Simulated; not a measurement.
# CoPS3: a trial structure relaxed, part 2 of 2

Aim: relax CoPS3 from this start, cubic perovskite type (Pm-3m, No. 221), and see where it ends.

DFT PBE, scalar-relativistic, plane waves, PAW. The steps go on from the part before.

## Step 4: Full relaxation

input.yaml

```yaml
crystal:
  lattice:
    - [4.3874901197, 0.0, 0.0]
    - [0.0, 4.3874901197, 0.0]
    - [0.0, 0.0, 4.3874901197]
  atoms:
    - { symbol: Co, position: [0.5, 0.5, 0.5], spin: 0.88 }
    - { symbol: P, position: [0.0, 0.0, 0.0], spin: -0.21 }
    - { symbol: S, position: [0.0, 0.5, 0.5], spin: 0.19 }
    - { symbol: S, position: [0.5, 0.0, 0.5], spin: 0.19 }
    - { symbol: S, position: [0.5, 0.5, 0.0], spin: 0.19 }
basis:
  ecutwfc: 420
kpoints:
  mp_grid: { grid: [8, 8, 8] }
hamiltonian:
  xc: pbe
scf:
  occupations: { method: gaussian, width: 0.1 }
output:
  forces: true
  stress: true
  eigenvalues: true
  populations: true
  write_density: true
  write_potential: true
  elf: true
  volumetric_format: npy
magnetization:
  spin_polarized: true
relax:
  adjacent_minimum: "off"
  f_tol: 0.01
  max_steps: 80
  cell: { stress_tol: 0.05 }
```

The run is started by

```console
> dft run input.yaml --threads 1 --pin off --max-ram 2560MiB --backend cpu --events-out ev --progress --plain --runs-dir out
```

Log:

```text
Warning: RAYON_NUM_THREADS=1 ignored (pool sized by the plan → 1); use --threads N
Engine: dft, aarch64-unknown-linux-gnu
Pseudopotentials: kind: paw
Pseudopotential: Co, paw, valence charge 17, recommended cutoff 420 eV (normal), Co.paw
Pseudopotential: P, paw, valence charge 5, recommended cutoff 420 eV (normal), P.paw
Pseudopotential: S, paw, valence charge 6, recommended cutoff 420 eV (normal), S.paw
Functional definition: PBE
  parameter kappa = 0.804
  parameter beta = 0.06672455060314922
  exchange = pbe_x(kappa = kappa, mu = beta*pi^2/3)
  correlation = pbe_c(beta = beta)
Crystal: 5 atoms, lattice volume = 84.459 Å³
Basis set: ecut = 420 eV, 1647 PW (Γ), exchange–correlation on 60×60×60 points (8 copies of the dense FFT grid, shifted against one another)
Bands: 26, of which v1, the nominal top of the filled ones, is band 20 counted from 1 (19 counted from 0)
Symmetry: 48 space group operations
Space group: Pm-3m (ITA 221), of the structure as read, at distance tolerance 4.4e-5 Å
Magnetic group: BNS 221.92 (UNI 1594), of the structure as read, at distance tolerance 4.4e-5 Å
k-points: 35 of 512
Non-local potential: Co, projectors of the file, l = 0: 3, l = 1: 2, l = 2: 3, l = 3: 1
Non-local potential: P, projectors of the file, l = 0: 2, l = 1: 2, l = 2: 2
Non-local potential: S, projectors of the file, l = 0: 2, l = 1: 2, l = 2: 2
PAW form: soft (Blöchl's): semilocal exchange-correlation on the pseudo side does not see the compensation charge
PAW one-centre angular grid: Co, 590 points (default); XC on 64 Gauss nodes
PAW one-centre angular grid: P, 110 points (default); XC on 64 Gauss nodes
PAW one-centre angular grid: S, 110 points (default); XC on 64 Gauss nodes
Initial density: superposition of atomic densities (chi_scale 0.1, normalization cell, long waves kept (reshape's long-wave potential 0.01 eV rms))
Starting moments: Σ|m| = 1.66 μB on 5 of 5 sites
Initial wavefunctions: pseudopotential atomic-orbital guess
Functional: x = pbe(κ = 0.804, μ = 0.2195149727645171), c = pbe(β = 0.06672455060314922)
SCF iter   1: F=—  HF=-8581.397472 eV  |F-HF|=—  |Δ(HF+E_count)|=         —  Δρ=3.37e-2 (↑3.37e-2 ↓2.19e-2)  dr2=3.84e0  dr2_m=7.05e-2  M=1.282 μB ∫|m|=1.577 μB  β_m=0.30  ethr=3.10e-3  ⟨swp⟩=7.0  Hψ=9131  notcnv=0
Mixer restart at iter 1: flushing history
preconditioner: auto → Kerker (q_TF=auto, 2.409 Å⁻¹)  [metal: Δε(μ)=0.012 eV  Ē_g=7.434 eV  σ=0.100 eV  W_gap=0.07  n_scr=18 (ndim 8)  ℏωp=22.9 eV  f_vac=0.000  D(μ)=5.70/eV (n_scr^D=56)]
spin=Collinear: Kerker preconditioning applied to the charge; magnetization (m = ρ↑ − ρ↓) channel mixes plain (no charge-response kernel on spin).
SCF iter   2: F=—  HF=-8583.345933 eV  |F-HF|=—  |Δ(HF+E_count)|=    1.95e0  Δρ=1.75e-2 (↑1.75e-2 ↓1.58e-2)  dr2=1.99e0  dr2_m=2.68e-2  M=1.269 μB ∫|m|=1.567 μB  β_m=0.49  ethr=3.10e-3  ⟨swp⟩=2.4  Hψ=3440  notcnv=0  defer=32
SCF iter   3: F=—  HF=-8584.618226 eV  |F-HF|=—  |Δ(HF+E_count)|=    1.27e0  Δρ=1.46e-2 (↑1.18e-2 ↓1.46e-2)  dr2=1.51e0  dr2_m=2.42e-3  M=1.200 μB ∫|m|=1.508 μB  β_m=0.55  ethr=3.10e-3  ⟨swp⟩=2.8  Hψ=3033  notcnv=0  defer=33
SCF iter   4: F=—  HF=-8583.815919 eV  |F-HF|=—  |Δ(HF+E_count)|=   8.02e-1  Δρ=2.37e-2 (↑2.37e-2 ↓8.90e-3)  dr2=5.11e-1  dr2_m=5.11e-2  M=1.009 μB ∫|m|=1.394 μB  β_m=0.78  ethr=3.10e-3  ⟨swp⟩=3.2  Hψ=3879  notcnv=0  defer=38
SCF iter   5: F=—  HF=-8584.452119 eV  |F-HF|=—  |Δ(HF+E_count)|=   6.36e-1  Δρ=1.28e-2 (↑1.28e-2 ↓4.16e-3)  dr2=1.31e-1  dr2_m=1.78e-2  M=0.946 μB ∫|m|=1.341 μB  β_m=0.89  ethr=1.28e-3  ⟨swp⟩=2.3  Hψ=2901  notcnv=0  defer=32
SCF iter   6: F=—  HF=-8584.608867 eV  |F-HF|=—  |Δ(HF+E_count)|=         —  Δρ=1.52e-2 (↑9.38e-3 ↓1.52e-2)  dr2=3.02e-2  dr2_m=1.16e-1  M=0.627 μB ∫|m|=1.019 μB  β_m=0.89  ethr=3.27e-4  ⟨swp⟩=2.2  Hψ=3751  notcnv=0  defer=32
Mixer restart at iter 6: flushing history
SCF iter   7: F=—  HF=-8584.605992 eV  |F-HF|=—  |Δ(HF+E_count)|=   2.87e-3  Δρ=1.10e-2 (↑1.10e-2 ↓1.52e-3)  dr2=6.00e-2  dr2_m=2.23e-2  M=0.544 μB ∫|m|=0.902 μB  β_m=0.94  ethr=7.55e-5  ⟨swp⟩=2.4  Hψ=4062  notcnv=0  defer=31
SCF iter   8: F=—  HF=-8584.633876 eV  |F-HF|=—  |Δ(HF+E_count)|=   2.79e-2  Δρ=1.53e-2 (↑6.27e-3 ↓1.53e-2)  dr2=2.25e-1  dr2_m=1.72e-2  M=0.448 μB ∫|m|=0.765 μB  β_m=0.44  ethr=7.55e-5  ⟨swp⟩=2.4  Hψ=3736  notcnv=0  defer=29  recentre
SCF iter   9: F=—  HF=-8584.602049 eV  |F-HF|=—  |Δ(HF+E_count)|=   3.18e-2  Δρ=4.30e-3 (↑4.30e-3 ↓1.21e-3)  dr2=5.38e-3  dr2_m=5.66e-3  M=0.480 μB ∫|m|=0.797 μB  β_m=0.67  ethr=7.55e-5  ⟨swp⟩=2.1  Hψ=4096  notcnv=0  defer=32
SCF iter  10: F=—  HF=-8584.601913 eV  |F-HF|=—  |Δ(HF+E_count)|=   1.36e-4  Δρ=7.97e-4 (↑2.71e-4 ↓7.97e-4)  dr2=1.95e-4  dr2_m=2.13e-4  M=0.428 μB ∫|m|=0.698 μB  β_m=0.83  ethr=1.35e-5  ⟨swp⟩=2.5  Hψ=3352  notcnv=0  defer=32
SCF iter  11: F=—  HF=-8584.602031 eV  |F-HF|=—  |Δ(HF+E_count)|=   1.18e-4  Δρ=4.73e-4 (↑1.35e-4 ↓4.73e-4)  dr2=1.25e-4  dr2_m=6.91e-5  M=0.415 μB ∫|m|=0.672 μB  β_m=0.92  ethr=4.88e-7  ⟨swp⟩=2.8  Hψ=3173  notcnv=0  defer=32
SCF iter  12: F=—  HF=-8584.602024 eV  |F-HF|=—  |Δ(HF+E_count)|=   6.92e-6  Δρ=1.34e-4 (↑5.43e-5 ↓1.34e-4)  dr2=1.26e-5  dr2_m=2.76e-6  M=0.401 μB ∫|m|=0.642 μB  β_m=0.96  ethr=3.12e-7  ⟨swp⟩=2.2  Hψ=3050  notcnv=0  defer=32
SCF iter  13: F=—  HF=-8584.602022 eV  |F-HF|=—  |Δ(HF+E_count)|=   1.32e-6  Δρ=3.80e-5 (↑3.80e-5 ↓2.01e-5)  dr2=4.25e-6  dr2_m=3.24e-7  M=0.402 μB ∫|m|=0.643 μB  β_m=0.98  ethr=3.15e-8  ⟨swp⟩=2.3  Hψ=2863  notcnv=0  defer=32
SCF iter  14: F=—  HF=-8584.602024 eV  |F-HF|=—  |Δ(HF+E_count)|=   1.82e-6  Δρ=4.00e-5 (↑3.11e-5 ↓4.00e-5)  dr2=1.37e-6  dr2_m=8.21e-7  M=0.402 μB ∫|m|=0.643 μB  β_m=0.99  ethr=1.06e-8  ⟨swp⟩=2.1  Hψ=2569  notcnv=0  defer=32
SCF iter  15: F=—  HF=-8584.602024 eV  |F-HF|=—  |Δ(HF+E_count)|=   1.46e-7  Δρ=1.20e-5 (↑1.20e-5 ↓1.02e-5)  dr2=5.45e-8  dr2_m=9.00e-8  M=0.400 μB ∫|m|=0.640 μB  β_m=0.99  ethr=3.43e-9  ⟨swp⟩=2.1  Hψ=3000  notcnv=0  defer=32
SCF iter  16: F=—  HF=-8584.602024 eV  |F-HF|=—  |Δ(HF+E_count)|=   2.95e-8  Δρ=3.10e-6 (↑2.90e-6 ↓3.10e-6)  dr2=1.05e-8  dr2_m=5.83e-9  M=0.401 μB ∫|m|=0.640 μB  β_m=1.00  ethr=1.36e-10  ⟨swp⟩=2.5  Hψ=2985  notcnv=0  defer=32
SCF iter  17: F=-8584.602024 eV  HF=-8584.602024 eV  |F-HF|=3.27e-11  |Δ(HF+E_count)|=   1.84e-9  Δρ=2.32e-7 (↑1.86e-7 ↓2.32e-7)  dr2=1.41e-10  dr2_m=3.96e-12  M=0.401 μB ∫|m|=0.640 μB  ethr=2.61e-11  ⟨swp⟩=10.8  Hψ=13384  notcnv=0
SCF 1 converged in 17 iterations: F = -8584.602024 eV  dr2 = 1.41e-10
relax step   1: F+E_penalty+E_count = -8584.60202408 eV  Δ(F+E_penalty+E_count) = +0.000e0 eV  max|allowed force component| = 2.600e-28 eV/Å  Δτ_max = 0.0000 Å  P = -0.616 GPa  Ω = 84.459 Å³  (17 SCF iters, dr2 threshold 1.00e-7 eV, accepted)
[... 20 lines left out ...]
relax step   2: F+E_penalty+E_count = -8584.60305667 eV  Δ(F+E_penalty+E_count) = -1.033e-3 eV  max|allowed force component| = 1.732e-28 eV/Å  Δτ_max = 0.0000 Å  P = -0.221 GPa  Ω = 84.091 Å³  energy of the carried Pulay correction = +6.786e-5 eV  (12 SCF iters, dr2 threshold 5.00e-7 eV, accepted)
[... 19 lines left out ...]
relax step   3: F+E_penalty+E_count = -8584.60323413 eV  Δ(F+E_penalty+E_count) = -1.775e-4 eV  max|allowed force component| = 2.684e-28 eV/Å  Δτ_max = 0.0000 Å  P = +0.003 GPa  Ω = 83.886 Å³  energy of the carried Pulay correction = +1.057e-4 eV  (14 SCF iters, dr2 threshold 1.22e-7 eV, accepted)
[... 15 lines left out ...]
relax step   4: F+E_penalty+E_count = -8584.60313236 eV  Δ(F+E_penalty+E_count) = +1.018e-4 eV  max|allowed force component| = 1.565e-28 eV/Å  Δτ_max = 0.0000 Å  P = +0.001 GPa  Ω = 83.886 Å³  stress off target by 1.41e-3 GPa  SCF on the basis re-selected at this cell (its energy is not comparable with the rows above)  (11 SCF iters)
basis re-selected at this cell: Δ(F+E_penalty+E_count) = +1.018e-4 eV, ΔP = -0.001 GPa vs the last step (what re-selecting the basis moved, of the pressure what is left beyond the Pulay correction that the steps carried, after the strain that the cell walked since its last selection, with what the two solves' SCF thresholds leave and, on support functions, any second-order correction that the steps lacked; it is no measure of the basis error at this ecutwfc). This SCF's stress stands 1.41e-3 GPa from its target on what of the cell is left free (relax.cell.stress_tol is 5.00e-2 GPa) and its largest allowed force component is 1.57e-28 eV/Å (relax.f_tol is 1.00e-2 eV/Å): within both
SCF converged after 11 iterations
Magnetization: 0.3751 μB (20.1875 up, 19.8125 down)
Absolute magnetization: 0.5929 μB (∫|ρ↑−ρ↓|, with the PAW one-centre terms)
Spin contamination: 0.0252 ħ² per cell (⟨S²⟩ above its minimum at these occupations)
Per-site moments (μB) at R_I (Å): [(0.28876665555418574, 0.9028674947645173), (-0.08752830396530024, 1.2768474561218), (0.03861592065210413, 0.9028674947645173), (0.03861592065210421, 0.9028674947645173), (0.0386159206521042, 0.9028674947645173)]
Free energy (F): -8584.603132 eV
Harris-Foulkes:  -8584.603132 eV  (|F-HF|=3.64e-12)
Internal energy: -8584.577924 eV  (E = F + TS)
E sigma→0 (E₀):  -8584.590528 eV
Entropy (-TS):   -0.025208 eV (-5.042 meV/atom)
Fermi energy:    8.494355 eV
--- Per-component energies (eV) ---
  E_band       = -363.542380
  E_kinetic    = 837.052554
  E_local      = -5129.561593  (includes V_loc(G=0)·N_el)
  E_nonlocal   = 576.707113
  E_hartree    = 2193.672809
  E_xc         = -506.762306
  E_vxc        = -521.996758  (∫ρ·V_xc dr)
  E_paw        = -3886.212470  (= ΣΔE_a)
  E_vpaw       = -513.089433  (= ΣTr[D̂ρ^β])
  E_aug_tail   = 0.000097  (compensation charges beyond the density's cutoff)
  E_ewald      = -2669.474127
  E_smearing   = -0.025208  (= −TS)
  E_closure    = 0.000000  (closes the sum)
  Σ components = -8584.603132   (vs F -8584.603132, Δ=0.00e0)
--- Forces (eV/Å), atoms counted from 1 ---
  atom   1  Co    -0.00000000    -0.00000000    -0.00000000
  atom   2  P      0.00000000     0.00000000     0.00000000
  atom   3  S     -0.00000000    -0.00000000    -0.00000000
  atom   4  S     -0.00000000     0.00000000     0.00000000
  atom   5  S     -0.00000000    -0.00000000    -0.00000000
  max |Σ_I F_I| component: 2.27e-28 eV/Å
--- Stress (GPa, compression-positive) ---
        0.001411      -0.000000       0.000000
       -0.000000       0.001411       0.000000
        0.000000       0.000000       0.001411
  P = ⅓ Tr σ = 0.0014 GPa (0.014 kbar)
--- Band table (eV; the first three rows and the last of 70) ---
  k-point 0 ↑: bands = ["-86.7416", "-50.0582", "-50.0582", "-50.0582", "-6.6000", "-3.5054", "-3.5054", "-0.1266", "2.9209", "2.9209", "2.9209", "6.3357", "6.3357", "6.3357", "7.3027", "7.3027", "7.3027", "7.3335", "7.3335", "7.3335", "7.3810", "7.3810", "10.8676", "10.8676", "10.8676", "12.9477"]
  k-point 1 ↑: bands = ["-86.7416", "-50.0583", "-50.0582", "-50.0582", "-6.5122", "-3.6130", "-3.4950", "-0.2448", "2.9985", "2.9985", "3.1007", "6.0263", "6.0263", "6.3400", "6.6694", "7.1189", "7.3641", "7.3641", "7.4094", "7.4908", "7.4908", "7.9586", "10.6020", "10.7000", "10.7000", "13.3115"]
  k-point 2 ↑: bands = ["-86.7416", "-50.0584", "-50.0582", "-50.0582", "-6.2603", "-3.9364", "-3.4697", "-0.4137", "3.2264", "3.2264", "3.3259", "5.4316", "5.4316", "6.3137", "6.3504", "6.7727", "7.4205", "7.4547", "7.4547", "7.7402", "7.7402", "8.2307", "10.0629", "10.3538", "10.3538", "14.1500"]
[... 1 line left out ...]
--- Relaxed structure (3 steps of the walk, 3 accepted, 1 SCFs on fresh bases) ---
  F+E_penalty+E_count = -8584.60313236 eV   max|allowed force component| = 1.565e-28 eV/Å   (the final SCF, on the basis selected at the relaxed cell)
  cell:  # Å, volume = 83.8861 Å³
    - [4.377539368555237, 2.407412430484045e-34, -6.419766481290786e-35]
    - [2.407412430484045e-34, 4.377539368555237, 0.0]
    - [-6.419766481290786e-35, 0.0, 4.377539368555237]
  atoms:
    - { symbol: Co, position: [0.49999999999999994, 0.49999999999999994, 0.49999999999999994] }
    - { symbol: P, position: [-1.0059485800604397e-36, -4.1438222791931795e-38, -2.0004659255666913e-38] }
    - { symbol: S, position: [2.5148714506293267e-37, 0.49999999999999994, 0.49999999999999994] }
    - { symbol: S, position: [0.49999999999999994, 4.429603120441125e-38, 0.49999999999999994] }
    - { symbol: S, position: [0.49999999999999994, 0.49999999999999994, 8.573425391484855e-39] }
--- Löwdin populations: 5 sites ---
  site symbol       q [e]    m [muB]
     0     Co     16.4456     0.2806
     1      P      4.8659    -0.1166
     2      S      6.1207     0.0719
     3      S      6.1207     0.0719
     4      S      6.1207     0.0719
  spilling = 0.008160 (of n_electrons = 40.000000)
```

It took 66 s on 1 thread of Arm Neoverse V1, shared host; peak memory 0.44 GiB.

The steps of the relaxation:

```
step  energy from step 1 (eV/cell)  largest force component (eV/Å)  pressure (GPa)  volume (Å³)
   1                        0.0000                          0.0000           -0.62        84.46
   2                       -0.0010                          0.0000           -0.22        84.09
   3                       -0.0012                          0.0000            0.00        83.89
   4                       -0.0011                          0.0000            0.00        83.89
```

Step 1 is the start. Step 4 repeats the geometry before it on a plane-wave basis chosen anew for that cell, so its energy need not be comparable with the rows above.

|  | before | after | change |
| --- | --- | --- | --- |
| a (Å) | 4.387 | 4.378 | -0.2 % |
| b (Å) | 4.387 | 4.378 | -0.2 % |
| c (Å) | 4.387 | 4.378 | -0.2 % |
| volume (Å³/atom) | 16.89 | 16.78 | -0.7 % |
| shortest distance (Å) | 2.194 | 2.189 | -0.2 % |
| space group (0.01 Å) | Pm-3m | Pm-3m | same |

Forces and stress were held to the start's 48 operations: a distortion of lower symmetry was not tested.

Site by site:

| atom | moment in the atom's sphere (μB) | Löwdin electrons |
| --- | --- | --- |
| Co1 | 0.29 | 16.45 |
| P2 | -0.09 | 4.87 |
| S3 | 0.04 | 6.12 |
| S4 | 0.04 | 6.12 |
| S5 | 0.04 | 6.12 |

The Löwdin counts miss 0.33 of the 40 electrons, which the atomic orbitals do not span, so they are no charges.

Density in a lattice plane of the grid's cell (edges 4.38 and 4.38 Å, at 0.500 of the third edge), which holds Co and S.

Values in e/Å³, 12 rows by 12 columns:
```
 0.05  0.06  0.11  0.30  0.78  1.09  0.86  1.09  0.78  0.30  0.11  0.06
 0.11  0.11  0.12  0.21  0.49  0.89  1.07  0.89  0.49  0.21  0.12  0.11
 0.36  0.30  0.21  0.19  0.31  0.54  0.68  0.54  0.31  0.19  0.21  0.30
 0.91  0.78  0.49  0.31  0.43  1.14  1.85  1.14  0.43  0.31  0.49  0.78
 0.83  1.09  0.89  0.54  1.14  6.89 17.57  6.89  1.14  0.54  0.89  1.09
 0.01  0.86  1.07  0.68  1.85 17.57 57.00 17.57  1.85  0.68  1.07  0.86
 0.83  1.09  0.89  0.54  1.14  6.89 17.57  6.89  1.14  0.54  0.89  1.09
 0.91  0.78  0.49  0.31  0.43  1.14  1.85  1.14  0.43  0.31  0.49  0.78
 0.36  0.30  0.21  0.19  0.31  0.54  0.68  0.54  0.31  0.19  0.21  0.30
 0.11  0.11  0.12  0.21  0.49  0.89  1.07  0.89  0.49  0.21  0.12  0.11
 0.05  0.06  0.11  0.30  0.78  1.09  0.86  1.09  0.78  0.30  0.11  0.06
 0.04  0.05  0.11  0.36  0.91  0.83  0.01  0.83  0.91  0.36  0.11  0.05
```
Columns run along the first of these edges and rows up along the second, over one cell in 12 and 12 even steps from the bottom left corner. Atoms in the plane (fractional): Co at (0.50, 0.50), S at (0.00, 0.50), S at (0.50, 0.00).

ELF in the same plane.

Ten even steps from ' ' (0.02) to '@' (0.98):
```
        ::==**%%%%##==..  ..==##%%%%**==::      
        ..--++##%%%%##++==++##%%%%##++--..      
......    ..--++##%%%%%%%%%%%%%%##++--..    ....
====--::....::--++**##########**++--::....::--==
####**==--::..::----==========----::..::--==**##
%%%%%%##++--::......................::--++##%%%%
%%%%%%%%##++--......::::::::::......--++##%%%%%%
==++##%%%%**==....::==**##**==::....==**%%%%##++
  ..==##%%##==....==##@@@@@@##==....==##%%##==..
    --##%%##==....==%%@@@@@@%%==....==##%%##--  
  ..==##%%##==....==##@@@@@@##==....==##%%##==..
==++##%%%%**==....::==**##**==::....==**%%%%##++
%%%%%%%%##++--......::::::::::......--++##%%%%%%
%%%%%%##++--::......................::--++##%%%%
####**==--::..::----==========----::..::--==**##
====--::....::--++**##########**++--::....::--==
......    ..--++##%%%%%%%%%%%%%%##++--..    ....
        ..--++##%%%%##++==++##%%%%##++--..      
        ::==**%%%%##==..  ..==##%%%%**==::      
        ::++##%%%%##--      --##%%%%##++::      
```
Columns run along the first of these edges and rows up along the second, over one cell in 24 and 20 even steps from the bottom left corner. Atoms in the plane (fractional): Co at (0.50, 0.50), S at (0.00, 0.50), S at (0.50, 0.00).

Both are smooth fields of the valence electrons: close to the nuclei they are not physical.

Spin density (up less down) in a lattice plane of the grid's cell (edges 4.38 and 4.38 Å, at 0.500 of the third edge), which holds Co and S.

Ten even steps from ' ' (0.00 e/Å³) to '@' (1.29 e/Å³):
```
                                                
                                                
                                                
                                                
                                                
                                                
                                                
                      ......                    
                    ..==++==..                  
                    ::**@@**::                  
                    ..==++==..                  
                      ......                    
                                                
                                                
                                                
                                                
                                                
                                                
                                                
                                                
```
Columns run along the first of these edges and rows up along the second, over one cell in 24 and 20 even steps from the bottom left corner. Atoms in the plane (fractional): Co at (0.50, 0.50), S at (0.00, 0.50), S at (0.50, 0.00).

Outside the cores ELF peaks at 0.86 in the shell around S, 0.8 Å from S; 0.85 in the shell around P, 0.8 Å from P.

## Step 5: Variant: accuracy low

input.yaml

```yaml
crystal:
  lattice:
    - [4.3775393686, 0.0, 0.0]
    - [0.0, 4.3775393686, 0.0]
    - [0.0, 0.0, 4.3775393686]
  atoms:
    - { symbol: Co, position: [0.5, 0.5, 0.5], spin: 0.88 }
    - { symbol: P, position: [0.0, 0.0, 0.0], spin: -0.21 }
    - { symbol: S, position: [0.0, 0.5, 0.5], spin: 0.19 }
    - { symbol: S, position: [0.5, 0.0, 0.5], spin: 0.19 }
    - { symbol: S, position: [0.5, 0.5, 0.0], spin: 0.19 }
basis:
  ecutwfc: 420
kpoints:
  mp_grid: { grid: [8, 8, 8] }
hamiltonian:
  xc: pbe
scf:
  occupations: { method: gaussian, width: 0.1 }
output:
  forces: true
  eigenvalues: true
  stress: true
magnetization:
  spin_polarized: true
accuracy: low
```

The run is started by

```console
> dft run input.yaml --threads 1 --pin off --max-ram 2560MiB --backend cpu --events-out ev --progress --plain --runs-dir out
```

Log, cut to the lines that bear on the results:

```text
Warning: RAYON_NUM_THREADS=1 ignored (pool sized by the plan → 1); use --threads N
[...]
Pseudopotentials: kind: paw
Pseudopotential: Co, paw, valence charge 17, recommended cutoff 420 eV (normal), Co.paw
Pseudopotential: P, paw, valence charge 5, recommended cutoff 420 eV (normal), P.paw
Pseudopotential: S, paw, valence charge 6, recommended cutoff 420 eV (normal), S.paw
Functional definition: PBE
[...]
Crystal: 5 atoms, lattice volume = 83.886 Å³
[...]
  atom   2  P     -0.00000000     0.00000000     0.00000000
  atom   3  S      0.00000000     0.00000000    -0.00000000
  atom   4  S     -0.00000000    -0.00000000    -0.00000000
  atom   5  S     -0.00000000     0.00000000    -0.00000000
[...]
--- Stress (GPa, compression-positive) ---
        0.001428       0.000000       0.000000
        0.000000       0.001428       0.000000
        0.000000       0.000000       0.001428
  P = ⅓ Tr σ = 0.0014 GPa (0.014 kbar)
--- Band table (eV; the first three rows and the last of 70) ---
[... band rows left out ...]
[...]
```

Wall time 17 s (1 thread of Arm Neoverse V1, shared host); peak memory 0.42 GiB.

| run | ending | energy change | pressure (GPa) | gap (eV) | abs. moment (μB) | force (eV/Å) | cycles | time |
| --- | --- | --- | --- | --- | --- | --- | --- | --- |
| step 4 | converged | 0 | 0.0 | 0.00 | 0.59 | 0.00 | - | 66 s |
| variant | converged | 0.0 meV/atom | 0.0 | 0.00 | 0.59 | 0.00 | 16 | 17 s |

The changed keys (accuracy) make no visible difference here (energy 0.0 meV/atom).

## Step 6: Results

The summary covers parts 1 to 2. Changes of volume or cell count from the first structure of part 1.

Formation energies count from the elements, computed with the same settings in runs not shown here.

| quantity | value |
| --- | --- |
| cell | a = 4.378 Å, b = 4.378 Å, c = 4.378 Å, α = 90.00°, β = 90.00°, γ = 90.00° |
| space group | Pm-3m (No. 221) |
| volume | 16.78 Å³/atom |
| gap on the mesh | none (metal) |
| formation energy from the elements | +0.683 eV/atom |
| largest moment | 0.29 μB |

The space group stayed Pm-3m, and from the first guess the volume went from 18.50 to 16.78 Å³/atom. The formation energy of +0.68 eV/atom is positive, so the elements lie lower than this structure; another structure of the compound can lie lower. With one magnetic atom in the cell only ferromagnetic order fits, and no U was applied, so an antiferromagnetic state was not tested. Without a U such compounds often come out metallic though many are antiferromagnetic insulators.
